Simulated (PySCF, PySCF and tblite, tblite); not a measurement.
# C7H12: a path driven as ring inversion, and NMR exchange, part 2 of 3

PySCF and tblite. Atoms count from 0.

### Step 12. Shieldings, start: PBE0/pcSseg-1

The job: settings as JSON, then the geometry in Å.

```
{"job": {"kind": "nmr", "xc": "PBE0", "basis": "pcSseg-1", "pop": false}, "charge": 0, "multiplicity": 1}
C     -2.398476     0.295614    -0.051130
C     -1.118983     0.155683    -0.352938
C     -0.166854     1.311278    -0.450405
C      0.992086     1.114092     0.530532
C      1.685901    -0.219927     0.274840
C      0.689215    -1.367891     0.397978
C     -0.470379    -1.177593    -0.583528
H     -3.061358    -0.550181     0.026060
H     -2.840310     1.262774     0.122445
H     -0.682179     2.250070    -0.241056
H      0.234098     1.362033    -1.467244
H      0.602305     1.129763     1.551054
H      1.705395     1.934979     0.429766
H      2.117610    -0.218930    -0.729252
H      2.500855    -0.357579     0.988937
H      1.186307    -2.320654     0.203077
H      0.293544    -1.396236     1.415971
H     -0.080397    -1.215749    -1.605189
H     -1.198186    -1.982294    -0.467379
```

The program printed:

```text
coarse grid: 15048 points
cycle   1  E = -273.4914783297  dE =  8.068e-01  |g| = 4.240e-01  |ddm| = 3.804e+00
cycle   2  E = -273.4853578346  dE =  6.120e-03  |g| = 4.659e-01  |ddm| = 8.414e-01
cycle   3  E = -273.5424693156  dE = -5.711e-02  |g| = 5.166e-02  |ddm| = 4.708e-01
cycle   4  E = -273.5428204965  dE = -3.512e-04  |g| = 3.138e-02  |ddm| = 7.340e-02
cycle   5  E = -273.5430468554  dE = -2.264e-04  |g| = 9.181e-03  |ddm| = 3.153e-02
cycle   6  E = -273.5430677287  dE = -2.087e-05  |g| = 1.583e-03  |ddm| = 8.641e-03
cycle   7  E = -273.5430683617  dE = -6.331e-07  |g| = 1.973e-04  |ddm| = 1.764e-03
final grid: 142920 points
cycle   8  E = -273.5877428983  dE = -5.991e-05  |g| = 8.930e-03  |ddm| = 3.840e-02
cycle   9  E = -273.5877322802  dE =  1.062e-05  |g| = 1.112e-02  |ddm| = 1.842e-02
cycle  10  E = -273.5877636345  dE = -3.135e-05  |g| = 1.650e-03  |ddm| = 1.082e-02
cycle  11  E = -273.5877642647  dE = -6.302e-07  |g| = 3.813e-04  |ddm| = 1.628e-03
cycle  12  E = -273.5877643005  dE = -3.586e-08  |g| = 7.195e-05  |ddm| = 3.501e-04
cycle  13  E = -273.5877643016  dE = -1.053e-09  |g| = 2.827e-05  |ddm| = 9.836e-05
cycle  14  E = -273.5877643018  dE = -2.079e-10  |g| = 2.286e-06  |ddm| = 3.198e-05
converged SCF energy = -273.5877643018

GIAO shielding tensors (ppm)
atom      isotropic    diamagn.    paramagn.     s11        s22        s33       span
  0 C       74.108     250.968    -176.861    -23.359    103.914    141.768    165.128
  1 C       28.225     261.889    -233.664    -96.190     15.217    165.646    261.836
  2 C      146.806     245.413     -98.607    141.643    142.523    156.252     14.608
  3 C      153.609     246.818     -93.209    151.064    152.224    157.538      6.475
  4 C      156.170     247.363     -91.193    151.703    156.348    160.459      8.756
  5 C      153.601     246.820     -93.219    151.056    152.220    157.528      6.471
  6 C      146.805     245.415     -98.610    141.640    142.539    156.236     14.597
  7 H       26.754      30.822      -4.069     23.760     25.307     31.194      7.434
  8 H       26.754      30.822      -4.068     23.761     25.307     31.193      7.433
  9 H       29.402      31.289      -1.887     25.338     28.184     34.683      9.345
 10 H       29.672      30.131      -0.459     26.940     27.534     34.543      7.603
 11 H       30.403      30.892      -0.489     26.813     28.818     35.577      8.765
 12 H       29.845      29.655       0.190     24.960     27.994     36.582     11.623
 13 H       30.414      30.584      -0.171     26.881     28.628     35.732      8.851
 14 H       29.904      29.467       0.436     25.194     27.805     36.712     11.517
 15 H       29.845      29.657       0.188     24.958     27.994     36.581     11.624
 16 H       30.403      30.894      -0.491     26.815     28.818     35.575      8.760
 17 H       29.672      30.131      -0.459     26.942     27.532     34.543      7.601
 18 H       29.402      31.289      -1.888     25.339     28.183     34.684      9.345
```

Run time: 24 s. Hardware: 1 thread of Arm Neoverse V1, shared host; peak memory 0.84 GiB.

In short: HOMO -7.01 eV, LUMO 0.54 eV; dipole 0.63 D.

### Step 13. Shieldings, saddle of leg 1: PBE0/pcSseg-1

The job: settings as JSON, then the geometry in Å.

```
{"job": {"kind": "nmr", "xc": "PBE0", "basis": "pcSseg-1", "pop": false}, "charge": 0, "multiplicity": 1}
C     -2.256705     0.404254    -0.934529
C     -1.099614     0.198945    -0.321135
C     -0.240489     1.379176     0.060593
C      1.094093     1.003734     0.695494
C      1.673307    -0.206528    -0.023457
C      0.822996    -1.420733     0.324604
C     -0.662441    -1.213026    -0.013231
H     -2.897436    -0.408451    -1.232493
H     -2.612605     1.396223    -1.156557
H     -0.804460     2.030295     0.734349
H     -0.048174     1.956631    -0.848906
H      0.955667     0.757743     1.750871
H      1.775649     1.854931     0.639385
H      1.664224    -0.033222    -1.101729
H      2.706000    -0.381293     0.284758
H      1.196619    -2.301091    -0.201752
H      0.932247    -1.613685     1.394574
H     -0.929416    -1.830577    -0.873857
H     -1.269462    -1.573325     0.823018
```

The program printed:

```text
coarse grid: 15048 points
cycle   1  E = -273.4757247250  dE =  8.023e-01  |g| = 4.328e-01  |ddm| = 3.830e+00
cycle   2  E = -273.4707132272  dE =  5.011e-03  |g| = 4.684e-01  |ddm| = 8.480e-01
cycle   3  E = -273.5287460453  dE = -5.803e-02  |g| = 3.751e-02  |ddm| = 4.652e-01
cycle   4  E = -273.5289996470  dE = -2.536e-04  |g| = 1.503e-02  |ddm| = 5.603e-02
cycle   5  E = -273.5290391866  dE = -3.954e-05  |g| = 7.816e-03  |ddm| = 2.066e-02
cycle   6  E = -273.5290541534  dE = -1.497e-05  |g| = 1.889e-03  |ddm| = 7.573e-03
cycle   7  E = -273.5290550505  dE = -8.971e-07  |g| = 2.020e-04  |ddm| = 1.904e-03
final grid: 142920 points
cycle   8  E = -273.5739614844  dE = -4.751e-05  |g| = 8.914e-03  |ddm| = 3.334e-02
cycle   9  E = -273.5739514459  dE =  1.004e-05  |g| = 1.098e-02  |ddm| = 1.910e-02
cycle  10  E = -273.5739821224  dE = -3.068e-05  |g| = 1.593e-03  |ddm| = 1.142e-02
cycle  11  E = -273.5739827145  dE = -5.921e-07  |g| = 3.593e-04  |ddm| = 1.623e-03
cycle  12  E = -273.5739827463  dE = -3.184e-08  |g| = 6.947e-05  |ddm| = 3.239e-04
cycle  13  E = -273.5739827473  dE = -9.890e-10  |g| = 2.661e-05  |ddm| = 8.569e-05
converged SCF energy = -273.5739827473

GIAO shielding tensors (ppm)
atom      isotropic    diamagn.    paramagn.     s11        s22        s33       span
  0 C       68.367     250.223    -181.856    -46.833    101.503    150.432    197.265
  1 C       34.976     258.432    -223.456    -93.032     35.363    162.596    255.628
  2 C      154.246     245.244     -90.998    142.758    152.180    167.799     25.041
  3 C      159.703     247.026     -87.323    149.023    162.638    167.447     18.424
  4 C      160.091     247.194     -87.104    154.544    161.020    164.707     10.163
  5 C      160.907     246.504     -85.597    155.447    157.889    169.385     13.938
  6 C      158.018     244.444     -86.426    140.285    158.376    175.392     35.107
  7 H       26.466      30.624      -4.158     22.864     25.250     31.284      8.421
  8 H       26.505      30.541      -4.036     22.865     25.232     31.419      8.554
  9 H       28.866      29.961      -1.095     23.842     28.334     34.421     10.579
 10 H       29.133      30.580      -1.447     24.182     29.108     34.110      9.929
 11 H       30.521      30.842      -0.321     26.922     28.505     36.135      9.213
 12 H       29.983      29.649       0.334     25.187     27.900     36.863     11.676
 13 H       30.663      30.778      -0.116     27.435     28.279     36.273      8.838
 14 H       30.106      29.572       0.534     25.298     27.918     37.100     11.802
 15 H       29.842      29.590       0.252     24.692     28.174     36.659     11.967
 16 H       30.236      30.363      -0.127     25.789     28.703     36.218     10.429
 17 H       29.063      30.593      -1.531     23.445     29.469     34.274     10.829
 18 H       28.857      29.677      -0.820     23.604     28.645     34.320     10.716
```

Wall time 23 s (1 thread of Arm Neoverse V1, shared host); peak memory 0.85 GiB.

Key values: HOMO -6.69 eV, LUMO 0.34 eV; dipole 0.62 D.

### Step 14. Single-point energy, minimum 1: PBE0/pcSseg-1

The job: settings as JSON, then the geometry in Å.

```
{"job": {"kind": "sp", "xc": "PBE0", "basis": "pcSseg-1", "pop": false}, "charge": 0, "multiplicity": 1}
C     -2.415490     0.377276    -0.643503
C     -1.150492     0.179695    -0.311725
C     -0.113838     1.267348    -0.368269
C      0.947006     1.043088     0.706112
C      1.712515    -0.264093     0.463608
C      0.837461    -1.313736    -0.233050
C     -0.629602    -1.151458     0.155474
H     -3.142448    -0.416901    -0.612053
H     -2.776699     1.341455    -0.959748
H     -0.586248     2.243227    -0.241982
H      0.364019     1.259779    -1.352916
H      0.451405     1.009135     1.678653
H      1.644503     1.882476     0.724878
H      2.592913    -0.070141    -0.152360
H      2.065610    -0.652245     1.421129
H      0.922187    -1.209093    -1.316803
H      1.184939    -2.315714     0.025635
H     -1.229338    -1.958883    -0.268622
H     -0.721734    -1.212512     1.244436
```

The program printed:

```text
coarse grid: 15048 points
cycle   1  E = -273.4821883964  dE =  8.044e-01  |g| = 4.263e-01  |ddm| = 3.849e+00
cycle   2  E = -273.4775244193  dE =  4.664e-03  |g| = 4.616e-01  |ddm| = 8.401e-01
cycle   3  E = -273.5337875444  dE = -5.626e-02  |g| = 4.528e-02  |ddm| = 4.661e-01
cycle   4  E = -273.5340614966  dE = -2.740e-04  |g| = 2.677e-02  |ddm| = 7.077e-02
cycle   5  E = -273.5342170099  dE = -1.555e-04  |g| = 9.815e-03  |ddm| = 3.007e-02
cycle   6  E = -273.5342407060  dE = -2.370e-05  |g| = 1.832e-03  |ddm| = 8.676e-03
cycle   7  E = -273.5342415544  dE = -8.484e-07  |g| = 1.747e-04  |ddm| = 1.988e-03
final grid: 142920 points
cycle   8  E = -273.5792583643  dE = -5.813e-05  |g| = 9.062e-03  |ddm| = 4.107e-02
cycle   9  E = -273.5792476069  dE =  1.076e-05  |g| = 1.124e-02  |ddm| = 1.914e-02
cycle  10  E = -273.5792796084  dE = -3.200e-05  |g| = 1.678e-03  |ddm| = 1.142e-02
cycle  11  E = -273.5792802675  dE = -6.592e-07  |g| = 3.772e-04  |ddm| = 1.700e-03
cycle  12  E = -273.5792803022  dE = -3.468e-08  |g| = 7.444e-05  |ddm| = 3.374e-04
cycle  13  E = -273.5792803033  dE = -1.120e-09  |g| = 2.926e-05  |ddm| = 9.811e-05
cycle  14  E = -273.5792803036  dE = -2.204e-10  |g| = 2.029e-06  |ddm| = 3.370e-05
converged SCF energy = -273.5792803036
```

Run time: 12 s. Hardware: 1 thread of Arm Neoverse V1, shared host; peak memory 0.62 GiB.

This run: HOMO -6.88 eV, LUMO 0.56 eV; dipole 0.64 D.

Single-point energy, saddle of leg 2: PBE0/pcSseg-1:

The job: settings as JSON, then the geometry in Å.

```
{"job": {"kind": "sp", "xc": "PBE0", "basis": "pcSseg-1", "pop": false}, "charge": 0, "multiplicity": 1}
C     -2.429608     0.408232    -0.214208
C     -1.135786     0.146070    -0.301415
C     -0.104736     1.207386    -0.538549
C      0.987760     1.144799     0.533868
C      1.554747    -0.276172     0.712953
C      0.935232    -1.269276    -0.267657
C     -0.584951    -1.248517    -0.148008
H     -3.155576    -0.368943    -0.041170
H     -2.817045     1.407565    -0.317705
H     -0.568946     2.194835    -0.533447
H      0.344162     1.057740    -1.524242
H      0.561968     1.490557     1.477579
H      1.785058     1.839724     0.263896
H      2.638368    -0.269483     0.582371
H      1.352862    -0.624757     1.727951
H      1.232393    -1.020743    -1.288046
H      1.308252    -2.273380    -0.054180
H     -1.029030    -1.905131    -0.901143
H     -0.875125    -1.640505     0.831153
```

The program printed:

```text
coarse grid: 15048 points
cycle   1  E = -273.4810394820  dE =  8.008e-01  |g| = 4.269e-01  |ddm| = 3.849e+00
cycle   2  E = -273.4760891000  dE =  4.950e-03  |g| = 4.631e-01  |ddm| = 8.460e-01
cycle   3  E = -273.5327253250  dE = -5.664e-02  |g| = 4.521e-02  |ddm| = 4.702e-01
cycle   4  E = -273.5330014102  dE = -2.761e-04  |g| = 2.644e-02  |ddm| = 6.929e-02
cycle   5  E = -273.5331513709  dE = -1.500e-04  |g| = 9.949e-03  |ddm| = 2.962e-02
cycle   6  E = -273.5331758550  dE = -2.448e-05  |g| = 1.793e-03  |ddm| = 8.933e-03
cycle   7  E = -273.5331766699  dE = -8.150e-07  |g| = 1.868e-04  |ddm| = 1.934e-03
final grid: 142920 points
cycle   8  E = -273.5782090528  dE = -5.535e-05  |g| = 9.420e-03  |ddm| = 4.080e-02
cycle   9  E = -273.5781955193  dE =  1.353e-05  |g| = 1.199e-02  |ddm| = 2.021e-02
cycle  10  E = -273.5782318709  dE = -3.635e-05  |g| = 1.835e-03  |ddm| = 1.219e-02
cycle  11  E = -273.5782326730  dE = -8.021e-07  |g| = 3.552e-04  |ddm| = 1.755e-03
cycle  12  E = -273.5782327035  dE = -3.050e-08  |g| = 7.013e-05  |ddm| = 3.301e-04
cycle  13  E = -273.5782327045  dE = -9.951e-10  |g| = 2.856e-05  |ddm| = 9.518e-05
converged SCF energy = -273.5782327045
```

Wall time 11 s (1 thread of Arm Neoverse V1, shared host); peak memory 0.63 GiB.

Key values: HOMO -6.83 eV, LUMO 0.48 eV; dipole 0.65 D.

### Step 15. Single-point energy, minimum 2: PBE0/pcSseg-1

The job: settings as JSON, then the geometry in Å.

```
{"job": {"kind": "sp", "xc": "PBE0", "basis": "pcSseg-1", "pop": false}, "charge": 0, "multiplicity": 1}
C     -2.354408     0.353127     0.111061
C     -1.112313     0.118660    -0.277392
C     -0.138049     1.205595    -0.615352
C      1.048029     1.184595     0.365002
C      1.344222    -0.237431     0.855937
C      0.977196    -1.258937    -0.215568
C     -0.543227    -1.269986    -0.398720
H     -3.032260    -0.445831     0.362359
H     -2.748807     1.352625     0.183729
H     -0.624351     2.181382    -0.595370
H      0.229504     1.036100    -1.630786
H      0.824725     1.821694     1.222229
H      1.927331     1.599385    -0.132013
H      2.398184    -0.325622     1.125184
H      0.753389    -0.448543     1.750193
H      1.474639    -0.995214    -1.150911
H      1.321912    -2.253842     0.072002
H     -0.796305    -1.680626    -1.381065
H     -1.005292    -1.916002     0.350792
```

The program printed:

```text
coarse grid: 15048 points
cycle   1  E = -273.4828923928  dE =  8.037e-01  |g| = 4.253e-01  |ddm| = 3.848e+00
cycle   2  E = -273.4767868509  dE =  6.106e-03  |g| = 4.668e-01  |ddm| = 8.644e-01
cycle   3  E = -273.5341270451  dE = -5.734e-02  |g| = 4.897e-02  |ddm| = 4.895e-01
cycle   4  E = -273.5344423355  dE = -3.153e-04  |g| = 2.932e-02  |ddm| = 7.416e-02
cycle   5  E = -273.5346338024  dE = -1.915e-04  |g| = 9.684e-03  |ddm| = 3.130e-02
cycle   6  E = -273.5346570691  dE = -2.327e-05  |g| = 1.695e-03  |ddm| = 9.016e-03
cycle   7  E = -273.5346577955  dE = -7.264e-07  |g| = 2.081e-04  |ddm| = 1.872e-03
final grid: 142920 points
cycle   8  E = -273.5792044465  dE = -5.494e-05  |g| = 9.203e-03  |ddm| = 4.214e-02
cycle   9  E = -273.5791925846  dE =  1.186e-05  |g| = 1.155e-02  |ddm| = 1.981e-02
cycle  10  E = -273.5792263168  dE = -3.373e-05  |g| = 1.731e-03  |ddm| = 1.187e-02
cycle  11  E = -273.5792270173  dE = -7.005e-07  |g| = 3.787e-04  |ddm| = 1.726e-03
cycle  12  E = -273.5792270525  dE = -3.522e-08  |g| = 6.863e-05  |ddm| = 3.500e-04
cycle  13  E = -273.5792270534  dE = -9.574e-10  |g| = 2.726e-05  |ddm| = 9.300e-05
converged SCF energy = -273.5792270534
```

Run time: 11 s. Hardware: 1 thread of Arm Neoverse V1, shared host; peak memory 0.66 GiB.

Key values: HOMO -6.89 eV, LUMO 0.52 eV; dipole 0.62 D.

**Single-point energy, saddle of leg 3: PBE0/pcSseg-1**

The job: settings as JSON, then the geometry in Å.

```
{"job": {"kind": "sp", "xc": "PBE0", "basis": "pcSseg-1", "pop": false}, "charge": 0, "multiplicity": 1}
C     -2.439899     0.261832    -0.300902
C     -1.122484     0.117195    -0.272451
C     -0.241646     1.342908    -0.240459
C      1.218382     1.129167     0.188111
C      1.428207    -0.221102     0.859439
C      0.989290    -1.307483    -0.112299
C     -0.527549    -1.269700    -0.272988
H     -3.102994    -0.585990    -0.339413
H     -2.908173     1.231612    -0.295064
H     -0.714787     2.065015     0.428989
H     -0.257195     1.792356    -1.238090
H      1.521880     1.933760     0.860524
H      1.870257     1.176299    -0.687566
H      2.480886    -0.342197     1.122388
H      0.837862    -0.284659     1.776029
H      1.476359    -1.137945    -1.075399
H      1.292301    -2.294509     0.242818
H     -0.816053    -1.781834    -1.195284
H     -0.984645    -1.824723     0.551617
```

The program printed:

```text
coarse grid: 15048 points
cycle   1  E = -273.4762919113  dE =  8.024e-01  |g| = 4.328e-01  |ddm| = 3.830e+00
cycle   2  E = -273.4712695178  dE =  5.022e-03  |g| = 4.685e-01  |ddm| = 8.478e-01
cycle   3  E = -273.5293104704  dE = -5.804e-02  |g| = 3.761e-02  |ddm| = 4.655e-01
cycle   4  E = -273.5295650827  dE = -2.546e-04  |g| = 1.512e-02  |ddm| = 5.614e-02
cycle   5  E = -273.5296049455  dE = -3.986e-05  |g| = 7.905e-03  |ddm| = 2.077e-02
cycle   6  E = -273.5296202586  dE = -1.531e-05  |g| = 1.896e-03  |ddm| = 7.640e-03
cycle   7  E = -273.5296211621  dE = -9.034e-07  |g| = 2.009e-04  |ddm| = 1.915e-03
final grid: 142920 points
cycle   8  E = -273.5739507956  dE = -5.653e-05  |g| = 8.965e-03  |ddm| = 4.207e-02
cycle   9  E = -273.5739410497  dE =  9.746e-06  |g| = 1.096e-02  |ddm| = 1.903e-02
cycle  10  E = -273.5739716049  dE = -3.056e-05  |g| = 1.584e-03  |ddm| = 1.136e-02
cycle  11  E = -273.5739721832  dE = -5.782e-07  |g| = 3.997e-04  |ddm| = 1.674e-03
cycle  12  E = -273.5739722224  dE = -3.919e-08  |g| = 7.142e-05  |ddm| = 3.584e-04
cycle  13  E = -273.5739722234  dE = -1.048e-09  |g| = 2.851e-05  |ddm| = 8.982e-05
cycle  14  E = -273.5739722236  dE = -2.111e-10  |g| = 1.876e-06  |ddm| = 3.243e-05
converged SCF energy = -273.5739722236
```

It took 12 s on 1 thread of Arm Neoverse V1, shared host; peak memory 0.65 GiB.

This run: HOMO -6.69 eV, LUMO 0.34 eV; dipole 0.61 D.

### Step 16. The path in numbers

The job: settings as JSON, then the geometry in Å.

```
{"job": {"smiles": "C=C1CCCCC1", "charge": 0, "mult": 1, "motion": "ring", "what": "6-membered ring", "atoms": [1, 2, 3, 4, 5, 6], "ring": [1, 2, 3, 4, 5, 6], "study": "path", "level": {"kind": "nmr", "xc": "PBE0", "basis": "pcSseg-1"}, "fields": [80, 200, 700], "first": 3, "seed": 525, "kind": "path"}, "charge": 0, "multiplicity": 1}
C     -2.398476     0.295614    -0.051130
C     -1.118983     0.155683    -0.352938
C     -0.166854     1.311278    -0.450405
C      0.992086     1.114092     0.530532
C      1.685901    -0.219927     0.274840
C      0.689215    -1.367891     0.397978
C     -0.470379    -1.177593    -0.583528
H     -3.061358    -0.550181     0.026060
H     -2.840310     1.262774     0.122445
H     -0.682179     2.250070    -0.241056
H      0.234098     1.362033    -1.467244
H      0.602305     1.129763     1.551054
H      1.705395     1.934979     0.429766
H      2.117610    -0.218930    -0.729252
H      2.500855    -0.357579     0.988937
H      1.186307    -2.320654     0.203077
H      0.293544    -1.396236     1.415971
H     -0.080397    -1.215749    -1.605189
H     -1.198186    -1.982294    -0.467379
```

The program printed:

```text
stationary points (kcal/mol above the start)
  n  kind          group   xTB      DFT    lowest mode
  0  minimum      Cs       0.00     0.00     109.6
  1  saddle       C1       6.61     8.80    -120.3
  2  intermediate C2       3.81     5.36      62.2
  3  saddle       C1       4.49     6.04     -64.1
  4  intermediate C1       4.06     5.33      72.2
  5  saddle       C1       6.61     8.80    -115.9
  6  minimum      Cs       0.00     0.00     109.4

GFN2-xTB energies: T/K, barrier G, reaction G (kcal/mol), k forward, k back (1/s)
 150.00     6.26    -0.00   4.86e+03   4.86e+03
 200.00     6.31    -0.00   1.09e+06   1.09e+06
 250.00     6.39     0.00   2.79e+07   2.79e+07
 298.15     6.47     0.00   2.26e+08   2.26e+08
 350.00     6.59     0.00   1.12e+09   1.12e+09
 400.00     6.71     0.00   3.51e+09   3.51e+09
 500.00     7.01     0.00   1.72e+10   1.72e+10

PBE0/pcSseg-1 + D3(BJ) energies: T/K, barrier G, reaction G (kcal/mol), k forward, k back (1/s)
 150.00     8.45    -0.00       3.11       3.11
 200.00     8.50    -0.00   4.39e+03   4.39e+03
 250.00     8.57     0.00   3.41e+05   3.41e+05
 298.15     8.66     0.00   5.66e+06   5.66e+06
 350.00     8.78     0.00   4.88e+07   4.89e+07
 400.00     8.90     0.00   2.29e+08   2.29e+08
 500.00     9.19     0.00   1.96e+09   1.96e+09
```

Barriers by level (kcal/mol; entropies in cal/(mol K)). 

```
                 level   ΔE‡  with zero-point   ΔH‡   ΔS‡  ΔG‡ (298 K)  ΔE of reaction  k at 298 K (1/s)  effective ΔG‡
              GFN2-xTB  6.61             6.28  6.00  -1.6         6.47            0.00           2.3e+08           6.06
PBE0/pcSseg-1 + D3(BJ)  8.80             8.46  8.19  -1.6         8.66            0.00           5.7e+06           8.24
```

Sites that the driver pairs across this motion, and where their lines would merge (no couplings; faster rotations or exchange between molecules can average them sooner):

```
nucleus            sites: shielding (ppm)  proton frequency (MHz)  spread (Hz)  coalescence (K)  lines at 298 K
     ¹H  H11, H16: 30.40; H12, H15: 29.84                      80           45              170               1
     ¹H  H11, H16: 30.40; H12, H15: 29.84                     200          112              177               1
     ¹H  H11, H16: 30.40; H12, H15: 29.84                     700          390              186               1
     ¹H            H13: 30.41; H14: 29.90                      80           41              170               1
     ¹H            H13: 30.41; H14: 29.90                     200          102              176               1
     ¹H            H13: 30.41; H14: 29.90                     700          357              186               1
     ¹H   H9, H18: 29.40; H10, H17: 29.67                      80           22              166               1
     ¹H   H9, H18: 29.40; H10, H17: 29.67                     200           54              172               1
     ¹H   H9, H18: 29.40; H10, H17: 29.67                     700          189              180               1
```

(Continued in part 3 of 3.)
